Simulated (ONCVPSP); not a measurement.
# An ONCV potential for F, from input to tests

Task: generate the file, and judge it by its errors in other configurations, its logarithmic derivatives, its ghosts and its cutoff.

Program: ONCVPSP 4.0.1.1 (patched build). Reference atom: PBE, scalar-relativistic, spherical and spin-unpolarised. All values are calculated.

## (1) The design

The settings as typed:

- element: fluorine (F, Z = 9)
- type: optimised norm-conserving Vanderbilt (ONCV)
- frozen core: [He]
- valence charge: 7
- reference configuration: 2s2 2p4 (charge +1)
- partial waves: 2s: rc 0.60 bohr, ncon 3, nbas 7, qcut 9.7 1/bohr, 1 projector; 2p: rc 0.95 bohr, ncon 4, nbas 9, qcut 18.4 1/bohr, 3 projectors, debl 3.6 Ha
- local potential: polynomial inside 0.45 bohr (lpopt 5, dvloc0 2 Ha)
- core correction: Teter function fitted to the true core (icmod 2), fcfact 0.65

## (2) The generation run

The input, F.dat:

```
# ATOM AND REFERENCE CONFIGURATION
# atsym  z   nc   nv     iexc    psfile
  F 9.00    1    2        4      upf
#
#   n    l    f
    1    0    2.00
    2    0    2.00
    2    1    4.00
#
# PSEUDOPOTENTIAL AND OPTIMIZATION
# lmax
    1
#
#   l,   rc,      ep,       ncon, nbas, qcut
    0    0.60    0.00    3    7    9.70
    1    0.95    0.00    4    9   18.40
#
# LOCAL POTENTIAL
# lloc, lpopt,  rc(5),   dvloc0
    4    5    0.45    2.00
#
# VANDERBILT-KLEINMAN-BYLANDER PROJECTORs
# l, nproj, debl
    0    1    0.40
    1    3    3.60
#
# MODEL CORE CHARGE
# icmod, fcfact, rcfact
    2    0.65    0.85
#
# LOG DERIVATIVE ANALYSIS
# epsh1, epsh2, depsh
   -3.00    5.00    0.02
#
# OUTPUT GRID
# rlmax, drl
    6.00    0.01
#
# TEST CONFIGURATIONS
# ncnf
    4
# nvcnf
#   n    l    f
    2
    2    0    2.00
    2    1    5.00
#
    2
    2    0    2.00
    2    1    3.00
#
    2
    2    0    2.00
    2    1    2.00
#
    2
    2    0    2.00
    2    1    4.50
#
```

Command:

```
$ oncvpsp.x < F.dat > F.out
```

Output in F.out (without the consistency checks and plot data):

```text
ONCVPSP  (Optimized Norm-Conservinng Vanderbilt PSeudopotential)
scalar-relativistic version 4.0.1.1, modified

#   n    l    f        energy (Ha)
    1    0    2.00    -2.5141048E+01
    2    0    2.00    -1.7414611E+00
    2    1    4.00    -1.0403216E+00

Reference configufation results
  iterations    23
  all-electron total energy (Ha)   -9.90317940D+01

Begin loop to  construct optimized pseudo wave functions
and semi-local pseudopoentials for all angular momenta

Calculating optimized projector #   1

 for l=   0

    Fraction of norm inside rc  0.188458
    Optimizing pswf for qcut=   9.72 a_B^-1,  ecut=  47.27 Ha
    Residual kinetic energy error=  2.87D-03 Ha

    Energy error per electron        Cutoff
         Ha          eV             Ha
         0.01000     0.27211       38.38
         0.00100     0.02721       79.65
         0.00010     0.00272      312.22
         0.00001     0.00027      483.79

   Wellstate for l =  1  n =  4
     eigenvalue =   2.5597
     asymptotic potential =   3.0597
     half-point radius =  2.5079

   Wellstate for l =  1  n =  5
     eigenvalue =   6.1597
     asymptotic potential =   6.6597
     half-point radius =  2.3269

Calculating optimized projector #   1

 for l=   1

    Fraction of norm inside rc  0.557099
    Optimizing pswf for qcut=  18.38 a_B^-1,  ecut= 168.94 Ha
    Residual kinetic energy error=  1.02D-09 Ha

    Energy error per electron        Cutoff
         Ha          eV             Ha
         0.01000     0.27211       63.50
         0.00100     0.02721       86.64
         0.00010     0.00272      106.54
         0.00001     0.00027      123.45

Calculating optimized projector #   2

 for l=   1

    Fraction of norm inside rc  0.058163
    Optimizing pswf for qcut=  18.38 a_B^-1,  ecut= 168.94 Ha
    Residual kinetic energy error=  1.29D-09 Ha

    Energy error per electron        Cutoff
         Ha          eV             Ha
         0.01000     0.27211       54.92
         0.00100     0.02721       80.82
         0.00010     0.00272      103.35
         0.00001     0.00027      122.17

Calculating optimized projector #   3

 for l=   1

    Fraction of norm inside rc  0.043374
    Optimizing pswf for qcut=  18.38 a_B^-1,  ecut= 168.94 Ha
    Residual kinetic energy error=  6.95D-09 Ha

    Energy error per electron        Cutoff
         Ha          eV             Ha
         0.01000     0.27211       60.80
         0.00100     0.02721       87.68
         0.00010     0.00272      110.71
         0.00001     0.00027      129.64

Construct Vanderbilt / Kleinmman-Bylander projectors

B matrix Hermiticity error, ll=   1
   1   2   -2.1694E-04
   1   3    3.3237E-04
   2   3    1.0294E-04

  Orthonormal projector coefficients -9.8404E+00 -3.2939E+00 -4.2100E-01

Model core correction analysis
  based on d2Exc/dn_idn_j

d2excae - all-electron derivatives

   -6.172679D-02   -5.486345D-02
   -5.486557D-02   -5.510202D-02

d2excps - pseudofunction derivatives with no core correction

   -6.026209D-02   -5.702603D-02
   -5.702686D-02   -5.831099D-02

rms 2nd derivative error    2.334027E-03

amplitude prefactor, scale prefactor
    8.6493    1.2486

d2excps - pseudofunction derivatives with core correction

   -6.117998D-02   -5.713377D-02
   -5.713549D-02   -5.738674D-02

rms 2nd derivative error    1.989083E-03

Pseudoatom total energy  -23.453638

Diagnostic tests using Vanderbilt-Kleinman-Bylander pseudopotentials
  1 or more projectors used as specified by nproj input data

   l    rcore       rmatch      e in        delta e   norm test  slope test

   0   0.6031116   0.6214234  -1.7414611   0.0000308   1.0000254   0.9998985

   1   0.9502639   0.9791160  -1.0403216  -0.0001518   1.0000496   0.9998253
   1   0.9502639   0.9791160   2.5596784  -0.0000284   1.0002276   1.0002276
   1   0.9502639   0.9791160   6.1596784  -0.0001797   1.0004689   1.0004689

 Testing for bound ghosts
   n   l    E NL Schr. Eq   E Basis Diag.   E Cutoff

   1   0       -1.741430       -1.510526    341.39

   2   1       -1.040473       -1.020669    552.68

 Testing for highly-localized positive-energy ghosts
       l    <radius>/rc     E Basis Diag.   E Cutoff

Test configuration 0

   n   l     f        eae           eps        diff
   1   0  2.0000  -25.14104769
   2   0  2.0000   -1.74146106   -1.74143021    3.08D-05
   2   1  4.0000   -1.04032161   -1.04047336   -1.52D-04

    Total energies and differences
      AE_ref= -9.90317940D+01  AE_tst= -9.90317940D+01  dif=  0.00D+00
      PS_ref= -2.34536376D+01  PS_tst= -2.34536376D+01  dif=  2.49D-14
      PSP excitation error= -2.49D-14

Test configuration 1

   n   l     f        eae           eps        diff
   1   0  2.0000  -24.37853201
   2   0  2.0000   -1.09878951   -1.09867060    1.19D-04
   2   1  5.0000   -0.40834358   -0.40855607   -2.12D-04

    Total energies and differences
      AE_ref= -9.90317940D+01  AE_tst= -9.97443626D+01  dif= -7.13D-01
      PS_ref= -2.34536376D+01  PS_tst= -2.41664772D+01  dif= -7.13D-01
      PSP excitation error=  2.71D-04

Test configuration 2

   n   l     f        eae           eps        diff
   1   0  2.0000  -26.10145694
   2   0  2.0000   -2.49865894   -2.49814426    5.15D-04
   2   1  3.0000   -1.80083139   -1.79996249    8.69D-04

    Total energies and differences
      AE_ref= -9.90317940D+01  AE_tst= -9.76211871D+01  dif=  1.41D+00
      PS_ref= -2.34536376D+01  PS_tst= -2.20431992D+01  dif=  1.41D+00
      PSP excitation error=  1.68D-04

Test configuration 3

   n   l     f        eae           eps        diff
   1   0  2.0000  -27.24451375
   2   0  2.0000   -3.35182559   -3.34951602    2.31D-03
   2   1  2.0000   -2.67390524   -2.66972594    4.18D-03

    Total energies and differences
      AE_ref= -9.90317940D+01  AE_tst= -9.53928083D+01  dif=  3.64D+00
      PS_ref= -2.34536376D+01  PS_tst= -1.98169896D+01  dif=  3.64D+00
      PSP excitation error=  2.34D-03

Test configuration 4

   n   l     f        eae           eps        diff
   1   0  2.0000  -24.73357002
   2   0  2.0000   -1.40406893   -1.40403280    3.61D-05
   2   1  4.5000   -0.70677430   -0.70702092   -2.47D-04

    Total energies and differences
      AE_ref= -9.90317940D+01  AE_tst= -9.94671589D+01  dif= -4.35D-01
      PS_ref= -2.34536376D+01  PS_tst= -2.38891349D+01  dif= -4.35D-01
      PSP excitation error=  1.32D-04
```

Run time: 4.6 s. Hardware: 1 thread of Neoverse-N1, shared host.

Partial waves on a coarse radial grid (AE all-electron, PS pseudo):

```
r (bohr)   2p AE   2p PS    2s AE   2s PS
   0.047  0.0420  0.0230  -0.3827  0.0505
   0.095  0.1389  0.0901  -0.4675  0.1050
   0.142  0.2561  0.1901  -0.3864  0.1648
   0.190  0.3800  0.3146  -0.2205  0.2353
   0.237  0.4954  0.4447  -0.0258  0.3150
   0.285  0.6015  0.5731   0.1766  0.4054
   0.332  0.6914  0.6848   0.3621  0.4999
   0.380  0.7686  0.7789   0.5305  0.5995
   0.427  0.8303  0.8495   0.6712  0.6977
   0.475  0.8795  0.9010   0.7893  0.7948
   0.522  0.9154  0.9343   0.8808  0.8805
   0.570  0.9407  0.9546   0.9514  0.9512
   0.617  0.9555  0.9644   1.0004  1.0003
   0.665  0.9620  0.9667   1.0325  1.0325
   0.712  0.9610  0.9631   1.0490  1.0489
   0.760  0.9537  0.9544   1.0529  1.0529
   0.807  0.9416  0.9417   1.0462  1.0462
   0.855  0.9249  0.9249   1.0308  1.0308
   0.902  0.9053  0.9052   1.0088  1.0088
   0.950  0.8825  0.8825   0.9810  0.9810
   0.997  0.8581  0.8581   0.9496  0.9497
   1.045  0.8317  0.8317   0.9146  0.9146
   1.092  0.8047  0.8047   0.8781  0.8781
   1.140  0.7764  0.7764   0.8396  0.8396
   1.187  0.7483  0.7483   0.8011  0.8011
   1.235  0.7194  0.7194   0.7616  0.7616
```

Densities times 4π (e/bohr³); a dash where the program caps the true core:

```
r (bohr)  pseudo valence  true core  model core
   0.047           3.257          –       180.4
   0.142           9.855          –       125.3
   0.237           17.61      85.54       58.62
   0.332           21.55      17.35       17.23
   0.427           21.17      3.603        2.68
   0.522           18.51     0.7687       0.128
   0.617           15.03     0.1668    0.001468
   0.712           11.66    0.03671    0.002001
   0.807           8.811   0.008184   2.403e-05
   0.902           6.532   0.001835   0.0001356
   0.997           4.778  0.0004156   2.308e-07
   1.092           3.466  9.561e-05     1.7e-05
   1.187           2.501   2.21e-05   1.227e-07
```

## (3) The configuration tests of the same run

Excitation and ionisation energies from 2s2 2p4, with the error of the potential.

```tsv
valence configuration	charge	ΔE all-electron (eV)	error AE − PS (meV)
2s2 2p5	0	-19.390	+7.4
2s2 2p3	+2	38.385	+4.6
2s2 2p2	+3	99.022	+64
2s2 2p4.5	+0.5	-11.847	+3.6
```

## (4) Scattering by logarithmic derivatives

Taken from the files of the generation run. The phase is arctan(r·R′/R) of the radial function R, unwrapped, with energies in Ha. A pole is an energy at which the radial function vanishes at the test radius. The pseudo phase is shifted by a multiple of π to meet the all-electron one at the reference energy. Levels narrower than the energy grid can be missing from the poles. The last column is the largest difference on the grid between −0.5 and +0.5 Ha.

| channel | radius (bohr) | reference (Ha) | poles AE | poles PS | window around the reference with phases within 0.05 rad (Ha) | largest difference near zero (rad) |
| --- | --- | --- | --- | --- | --- | --- |
| s | 0.61 | -1.74 | none | none | the whole range | 0.006 |
| p | 0.96 | -1.04 | 1.80 | 1.80 | the whole range | 0.000 |

Phases (rad) along the scan:

```
E (Ha)    s AE    s PS    p AE    p PS
 -2.98  -0.159  -0.161   0.248   0.248
 -2.54  -0.254  -0.255  -0.049  -0.049
 -2.10  -0.347  -0.347  -0.379  -0.379
 -1.66  -0.436  -0.436  -0.682  -0.682
 -1.22  -0.522  -0.522  -0.921  -0.921
 -0.78  -0.602  -0.603  -1.099  -1.099
 -0.34  -0.677  -0.679  -1.230  -1.230
  0.10  -0.746  -0.750  -1.330  -1.330
  0.54  -0.809  -0.816  -1.409  -1.409
  0.98  -0.867  -0.876  -1.474  -1.474
  1.42  -0.919  -0.931  -1.529  -1.529
  1.86  -0.967  -0.982  -1.577  -1.577
  2.30  -1.011  -1.028  -1.622  -1.622
  2.74  -1.052  -1.071  -1.665  -1.665
  3.18  -1.088  -1.111  -1.708  -1.708
  3.62  -1.122  -1.147  -1.752  -1.752
  4.06  -1.153  -1.181  -1.798  -1.798
  4.50  -1.181  -1.213  -1.850  -1.850
  4.94  -1.208  -1.243  -1.909  -1.909
```

## (5) Plane-wave cutoff and ghosts

From the same output: the cutoffs (Ha) at which the residual kinetic energy of the hardest occupied pseudo-wave falls to 1 and 0.1 mHa per electron are 87 Ha and 312 Ha.

The program's own ghost test: no bound ghost flagged; no localised positive-energy state flagged.

Cutoff (Ha) at which the first wave of each channel reaches a given error (Ha per electron):

```
  error      s      p
1.0e-02   38.4   63.5
3.2e-03   46.5   75.7
1.0e-03   79.6   86.6
3.2e-04  172.9   97.2
1.0e-04  312.2  106.5
3.2e-05  358.7  115.8
1.0e-05  483.8  123.4
```

## (6) What came out

| quantity | value |
| --- | --- |
| cutoffs for 1 and 0.1 mHa per electron, occupied waves | 87 Ha and 312 Ha |
| bound ghosts | none found |
| GHOST(+) flags | none at low energy |
| largest test error (AE − PS) | +64 meV, for 2s2 2p2 |
| largest phase difference near zero energy, channels read | 0.006 rad |
| rms error of d²Exc/dn², without and with the model core | 2.33 and 1.99 mHa |

The worst unpolarised test, 2s2 2p2, is off by 64 meV on 99.0 eV; by total energies transferability rates as fair. That test lies far up in energy; among those under 40 eV, nearer to bonding, the largest error is 7.4 meV. It counts as very hard, with 87 Ha needed at the looser tolerance. The tighter tolerance needs 312 Ha, and converged work needs a cutoff nearer that. No bound ghost shows below the valence levels. Near zero energy the phases of the channels with partial waves agree within 0.006 rad. All of this concerns the isolated atom, not yet a solid.
